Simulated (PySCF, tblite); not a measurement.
# C4H9BO2S: geometry, infrared bands and NMR shifts

Wanted: the infrared bands and NMR shifts of C4H9BO2S (`COCB1OCCS1`), by calculation.

The runs use tblite 0.8.0 and PySCF 2.14.0, with density-fitted response routines of our own; the level of theory stands in each step. All values are computed, except where a source is named. Atoms count from 0, in the outputs and in this text.

## 1. Starting geometry

17 atoms, charge 0, multiplicity 1; geometry from: force field or distance geometry start.

Bonds of the start (Å): C0–O1 1.39, O1–C2 1.39, C2–B3 1.59, B3–O4 1.49, O4–C5 1.39, C5–C6 1.53, C6–S7 1.84, S7–B3 1.91, C0–H8 1.10, C0–H9 1.11, C0–H10 1.12, C2–H11 1.12, C2–H12 1.12, C5–H13 1.12, C5–H14 1.11, C6–H15 1.11, C6–H16 1.09.

## 2. Geometry optimisation with GFN2-xTB

Job settings and geometry (Å):

```
{"job": {"kind": "relax", "xc": "GFN2-xTB", "basis": "xTB"}, "charge": 0, "multiplicity": 1}
C     -2.792700     0.404900     0.554800
O     -2.434100    -0.646000    -0.285500
C     -1.123400    -0.414400    -0.693300
B     -0.091400    -0.307300     0.505100
O      1.048500    -1.266600     0.533300
C      2.001800    -0.714900    -0.315600
C      2.520300     0.554600     0.364500
S      0.907200     1.291300     0.838000
H     -2.110600     0.445200     1.415900
H     -2.684200     1.335100    -0.039700
H     -3.858400     0.294600     0.891100
H     -0.816400    -1.180800    -1.452800
H     -1.107200     0.557900    -1.258300
H      2.864500    -1.421200    -0.347100
H      1.561300    -0.494700    -1.311900
H      3.147300     0.339700     1.258800
H      2.960500     1.234600    -0.368300
```

Command:

```
$ OMP_NUM_THREADS=1 python probes_run.py task.json out
```

The driver reads the jobs from task.json and runs them one after another.

The log of the run:

```text
step      E/eV     max force
  0    -700.46058    4.274
  1    -700.82780    2.427
  2    -701.01355    1.488
  3    -701.08254    0.974
  4    -701.15998    0.489
  5    -701.18272    0.517
  6    -701.24709    0.770
  7    -701.30522    1.017
  8    -701.39556    0.891
  9    -701.46599    0.757
 10    -701.54045    0.608
 11    -701.61613    0.877
 12    -701.70699    1.131
 13    -701.79891    1.009
 14    -701.88352    0.702
 15    -701.94268    0.596
 16    -701.98418    0.548
 17    -702.00829    0.513
 18    -702.03192    0.352
 19    -702.04481    0.332
 20    -702.06719    0.355
 21    -702.08101    0.372
 22    -702.10784    0.376
 23    -702.13274    0.402
 24    -702.16319    0.419
 25    -702.19075    0.411
 26    -702.21541    0.363
 27    -702.23263    0.264
 28    -702.24534    0.259
 29    -702.25726    0.267
 30    -702.26540    0.334
 31    -702.27286    0.215
 32    -702.27914    0.182
 33    -702.28830    0.179
 34    -702.29209    0.136
 35    -702.29703    0.131
 36    -702.30010    0.157
 37    -702.30356    0.150
 38    -702.30669    0.112
 39    -702.30927    0.110
 40    -702.31136    0.118
 41    -702.31354    0.125
 42    -702.31619    0.137
 43    -702.31907    0.143
 44    -702.32196    0.107
 45    -702.32515    0.138
 46    -702.32908    0.161
 47    -702.33503    0.182
 48    -702.34225    0.224
 49    -702.35017    0.279
 50    -702.35725    0.177
 51    -702.36198    0.127
 52    -702.36521    0.158
 53    -702.36729    0.122
 54    -702.36876    0.077
 55    -702.36994    0.061
 56    -702.37060    0.050
 57    -702.37121    0.040
 58    -702.37146    0.036
 59    -702.37164    0.034
 60    -702.37181    0.033
 61    -702.37199    0.033
 62    -702.37219    0.034
 63    -702.37241    0.038
 64    -702.37265    0.037
 65    -702.37293    0.043
 66    -702.37328    0.049
 67    -702.37373    0.055
 68    -702.37426    0.057
 69    -702.37487    0.064
 70    -702.37559    0.067
 71    -702.37650    0.081
 72    -702.37756    0.090
 73    -702.37853    0.063
 74    -702.37919    0.057
 75    -702.37956    0.055
 76    -702.37987    0.051
 77    -702.38023    0.049
 78    -702.38070    0.034
 79    -702.38088    0.034
 80    -702.38111    0.030
 81    -702.38133    0.033
 82    -702.38157    0.038
 83    -702.38176    0.034
 84    -702.38188    0.023
 85    -702.38196    0.018
 86    -702.38202    0.017
 87    -702.38207    0.018
 88    -702.38213    0.019
 89    -702.38222    0.027
 90    -702.38232    0.033
 91    -702.38243    0.028
 92    -702.38252    0.016
 93    -702.38258    0.015
 94    -702.38262    0.013
 95    -702.38265    0.011
 96    -702.38267    0.009
```

Step by step: (not every step is listed)

```csv
step,energy from step 0 (eV),largest force (eV/Å)
0,0.0000,4.2741
1,-0.3672,2.4266
2,-0.5530,1.4881
3,-0.6220,0.9737
4,-0.6994,0.4889
5,-0.7221,0.5171
6,-0.7865,0.7703
7,-0.8446,1.0174
8,-0.9350,0.8909
16,-1.5236,0.5484
24,-1.7026,0.4187
32,-1.8186,0.1817
40,-1.8508,0.1182
48,-1.8817,0.2244
56,-1.9100,0.0505
64,-1.9121,0.0367
72,-1.9170,0.0895
80,-1.9205,0.0304
88,-1.9215,0.0188
91,-1.9218,0.0279
92,-1.9219,0.0164
93,-1.9220,0.0153
94,-1.9220,0.0130
95,-1.9221,0.0109
96,-1.9221,0.0086
```

Distances of close pairs at the start and the end, largest changes first:

```csv
bond,before (Å),after (Å),change (Å)
B3–O4,1.490,1.336,-0.154
B3–S7,1.914,1.809,-0.105
C0–H10,1.123,1.088,-0.035
O1–C2,1.392,1.422,+0.030
C2–H11,1.122,1.093,-0.028
C6–H15,1.113,1.087,-0.026
O4–C5,1.391,1.413,+0.022
C2–H12,1.125,1.104,-0.021
```

The next job starts from the end point, and lists it.

## 3. Harmonic vibrations with GFN2-xTB

Job settings and geometry (Å):

```
{"job": {"kind": "ir", "xc": "GFN2-xTB", "basis": "xTB"}, "charge": 0, "multiplicity": 1}
C     -2.752913     0.591851     0.748432
O     -2.408883    -0.626112     0.142534
C     -1.393586    -0.523357    -0.847403
B      0.101195    -0.268674    -0.331084
O      1.117041    -0.936665    -0.885791
C      2.407161    -0.712298    -0.355548
C      2.407002     0.525404     0.548112
S      0.653536     0.901834     0.933467
H     -1.908979     1.033234     1.291773
H     -3.108655     1.316339     0.004515
H     -3.555237     0.366694     1.448441
H     -1.432814    -1.475491    -1.383662
H     -1.675956     0.260152    -1.572008
H      2.688673    -1.608095     0.210176
H      3.099515    -0.594154    -1.194095
H      2.936511     0.360156     1.483017
H      2.819390     1.401211     0.048138
```

The log of the run:

```text
mode    cm-1     km/mol
  1      27.4      2.42
  2      70.4      0.71
  3     109.4      4.18
  4     121.3      0.30
  5     188.7      1.87
  6     227.8      1.65
  7     274.5     10.22
  8     387.8      7.22
  9     417.5      9.68
 10     537.3     16.66
 11     573.1     20.27
 12     603.9     11.55
 13     733.5      2.79
 14     823.7      5.20
 15     832.6     27.84
 16     939.6     68.29
 17     965.6     50.88
 18     991.9     19.60
 19    1024.3     99.41
 20    1043.4      6.04
 21    1108.0     51.49
 22    1132.0     10.07
 23    1141.8     22.15
 24    1145.8      3.20
 25    1188.4      3.60
 26    1224.5      7.87
 27    1240.0     98.94
 28    1254.6     48.38
 29    1300.4      3.58
 30    1335.6     95.04
 31    1409.2      0.46
 32    1449.3      1.71
 33    1450.1      2.90
 34    1468.0      4.23
 35    1475.6      1.55
 36    1487.4      2.21
 37    2821.8     48.69
 38    2892.8     68.93
 39    2920.8     20.08
 40    2920.9     54.78
 41    2955.0     24.79
 42    2967.4     22.86
 43    2990.6     13.79
 44    3023.0      6.58
 45    3025.9     18.47
```

The strongest bands and the atoms that carry them (share of the mass-weighted mode):

```csv
cm⁻¹,km/mol,atoms
940,68.3,"C2 31 %, C0 20 %, O1 18 %, B3 12 %"
966,50.9,"C5 29 %, O4 20 %, H15 18 %, C6 11 %"
1024,99.4,"B3 34 %, C5 13 %"
1108,51.5,"O1 31 %, C0 23 %, C2 14 %"
1240,98.9,"B3 30 %, H13 18 %, O4 13 %"
1336,95.0,"H13 30 %, B3 19 %, H14 18 %, O4 16 %"
2893,68.9,"H9 73 %, H8 18 %"
2921,54.8,"H8 72 %, H9 19 %"
```

## 4. Nuclear shieldings: PBE0/pcSseg-1

Same as in step 3 but for these lines:

```diff
@@ -1,2 +1,2 @@
-{"job": {"kind": "ir", "xc": "GFN2-xTB", "basis": "xTB"}, "charge": 0, "multiplicity": 1}
+{"job": {"kind": "nmr", "xc": "PBE0", "basis": "pcSseg-1"}, "charge": 0, "multiplicity": 1}
 C     -2.752913     0.591851     0.748432
```

Level: GIAO PBE0/pcSseg-1 NMR shielding, non-relativistic, gas phase.

The log of the run:

```text
coarse grid: 14808 points
cycle   1  E = -730.6399262299  dE =  1.102e+00  |g| = 7.230e-01  |ddm| = 3.607e+00
cycle   2  E = -730.5156727326  dE =  1.243e-01  |g| = 1.109e+00  |ddm| = 1.406e+00
cycle   3  E = -730.7355491187  dE = -2.199e-01  |g| = 9.801e-02  |ddm| = 9.033e-01
cycle   4  E = -730.7373258306  dE = -1.777e-03  |g| = 4.320e-02  |ddm| = 1.262e-01
cycle   5  E = -730.7377005155  dE = -3.747e-04  |g| = 1.369e-02  |ddm| = 4.490e-02
cycle   6  E = -730.7377322313  dE = -3.172e-05  |g| = 4.384e-03  |ddm| = 1.202e-02
cycle   7  E = -730.7377355415  dE = -3.310e-06  |g| = 6.169e-04  |ddm| = 3.017e-03
final grid: 138552 points
cycle   8  E = -730.8077152131  dE = -3.147e-05  |g| = 1.439e-02  |ddm| = 2.672e-02
cycle   9  E = -730.8076751255  dE =  4.009e-05  |g| = 2.077e-02  |ddm| = 2.069e-02
cycle  10  E = -730.8077547073  dE = -7.958e-05  |g| = 1.573e-03  |ddm| = 1.251e-02
cycle  11  E = -730.8077552443  dE = -5.370e-07  |g| = 2.195e-04  |ddm| = 1.542e-03
cycle  12  E = -730.8077552537  dE = -9.397e-09  |g| = 1.172e-04  |ddm| = 3.332e-04
cycle  13  E = -730.8077552567  dE = -3.010e-09  |g| = 3.079e-05  |ddm| = 1.207e-04
cycle  14  E = -730.8077552569  dE = -1.651e-10  |g| = 1.021e-05  |ddm| = 2.741e-05
converged SCF energy = -730.8077552569

GIAO shielding tensors (ppm)
atom      isotropic    diamagn.    paramagn.     s11        s22        s33       span
  0 C      125.732     246.130    -120.398     93.797    103.287    180.112     86.315
  1 O      338.078     393.526     -55.448    309.681    318.858    385.695     76.015
  2 C      120.862     249.652    -128.790     91.083     99.479    172.025     80.942
  3 B       56.037     194.907    -138.870     20.154     59.512     88.446     68.291
  4 O      150.100     394.878    -244.777     -6.958    217.097    240.162    247.120
  5 C      113.457     242.235    -128.778     66.140    108.406    165.826     99.686
  6 C      151.024     253.800    -102.776    111.899    166.084    175.088     63.189
  7 S      525.301    1060.034    -534.733    404.052    456.776    715.075    311.022
  8 H       28.028      31.409      -3.380     22.346     30.184     31.555      9.209
  9 H       28.709      29.248      -0.540     24.884     26.929     34.313      9.429
 10 H       27.972      28.185      -0.213     24.049     25.565     34.300     10.251
 11 H       27.548      30.507      -2.959     22.375     27.933     32.337      9.963
 12 H       28.519      31.001      -2.482     24.383     28.618     32.555      8.172
 13 H       27.259      28.169      -0.910     21.937     26.487     33.353     11.416
 14 H       27.066      27.409      -0.343     22.285     26.315     32.599     10.313
 15 H       28.596      29.954      -1.358     23.432     26.424     35.931     12.499
 16 H       28.478      30.440      -1.962     22.546     26.535     36.353     13.807
```

Wall time 51 s (1 thread of Arm Neoverse N1, shared host); peak memory 0.89 GiB.

Shifts follow as δ = σ(reference) − σ, with reference shieldings (ppm) from runs at the same level and on the same kind of geometry: 1H TMS 31.72, 13C TMS 186.9, 17O H2O 336.1, 11B BF3·OEt2 100.1, 33S CS2 504. The references are single molecules in the gas phase, so shifts against H2O, NH3, PH3, H3PO4 or CFCl3 are not on the usual liquid scales and can be off by tens of ppm. Atoms listed in one row are averaged.

```csv
atoms,environment,σ (ppm),δ (ppm),δ scaled to CDCl3
C5,sp3 CH2 bonded to O,113.5,73.5,69.8
C2,sp3 CH2 bonded to B and O,120.9,66.1,62.6
C0,methyl carbon bonded to O,125.7,61.2,57.8
C6,sp3 CH2 bonded to S,151.0,35.9,28.7
"H13, H14",hydrogen on an sp3 CH2 bonded to O,27.16,4.55,4.40
"H11, H12",hydrogen on an sp3 CH2 bonded to B and O,28.03,3.68,3.58
"H8, H9, H10",hydrogen on a methyl carbon bonded to O,28.24,3.48,3.39
"H15, H16",hydrogen on an sp3 CH2 bonded to S,28.54,3.18,3.10
O4,"oxygen bonded to C, B, in a 5-membered ring",150.1,186.0,–
O1,ether oxygen,338.1,-2.0,–
B3,"boron bonded to C, O, S, in a 5-membered ring",56.0,44.0,–
S7,"sulfur bonded to C, B, in a 5-membered ring",525,-22,–
```

The scaled column applies a straight-line fit of computed shieldings to shifts measured in CDCl3, with any fitted terms for Cl, Br or S neighbours (root-mean-square error 0.16 ppm for H, 1.9 ppm for C).

The run also stored atomic charges by several schemes (e):

```csv
atoms,Mulliken,IAO,Hirshfeld,ESP fit
C0,-0.04,-0.20,-0.05,-0.18
O1,-0.52,-0.39,-0.15,-0.25
C2,-0.13,-0.20,-0.07,-0.35
B3,0.51,0.22,0.16,0.55
O4,-0.47,-0.37,-0.17,-0.36
C5,0.08,-0.06,0.02,-0.14
C6,-0.35,-0.36,-0.07,0.08
S7,-0.24,0.03,-0.05,-0.33
```

Mayer bond orders: C0–O1 0.94, O1–C2 0.89, C2–B3 0.97, B3–O4 1.24, O4–C5 0.88, C5–C6 1.01, C6–S7 1.02, S7–B3 1.07.

Ring of atoms B3, O4, C5, C6, S7: NICS(0) -6.8, NICS(1) -3.6, NICS(1)zz -4.1 ppm (means of both faces).

## 5. Results

| quantity | value |
| --- | --- |
| strongest single infrared mode (GFN2-xTB) | 1024 cm⁻¹, 99 km/mol |
| zero-point energy (GFN2-xTB) | 83.2 kcal/mol |
| 13C shifts against TMS (PBE0/pcSseg-1) | 73.5, 66.1, 61.2, 35.9 ppm |
| 1H shifts against TMS (PBE0/pcSseg-1, means over atoms taken as alike) | 4.55, 3.68, 3.48, 3.18 ppm |
| 17O shifts against H2O (PBE0/pcSseg-1) | 186.0, -2.0 ppm |
| 11B shifts against BF3·OEt2 (PBE0/pcSseg-1) | 44.0 ppm |
| 33S shifts against CS2 (PBE0/pcSseg-1) | -22 ppm |

Over 96 steps the energy fell by 1.922 eV; of the close pairs, B3–O4 changed most, 1.490 to 1.336 Å. All 45 modes are real, so the xTB geometry is a minimum. The strongest single mode, at 1024 cm⁻¹, is spread over many atoms; the largest shares are those of B3, C5. GFN2-xTB is a fitted tight-binding method: band positions and strengths are rough. Its intensities can rank the bands wrongly. H13, H14 (mean) (hydrogen on an sp3 CH2 bonded to O) lies farthest downfield among hydrogen, at 4.55 ppm; its carbon carries O, an electronegative neighbour. At PBE0/pcSseg-1: Shielding is most anisotropic at S7 (span 311 ppm, paramagnetic term -535 ppm).
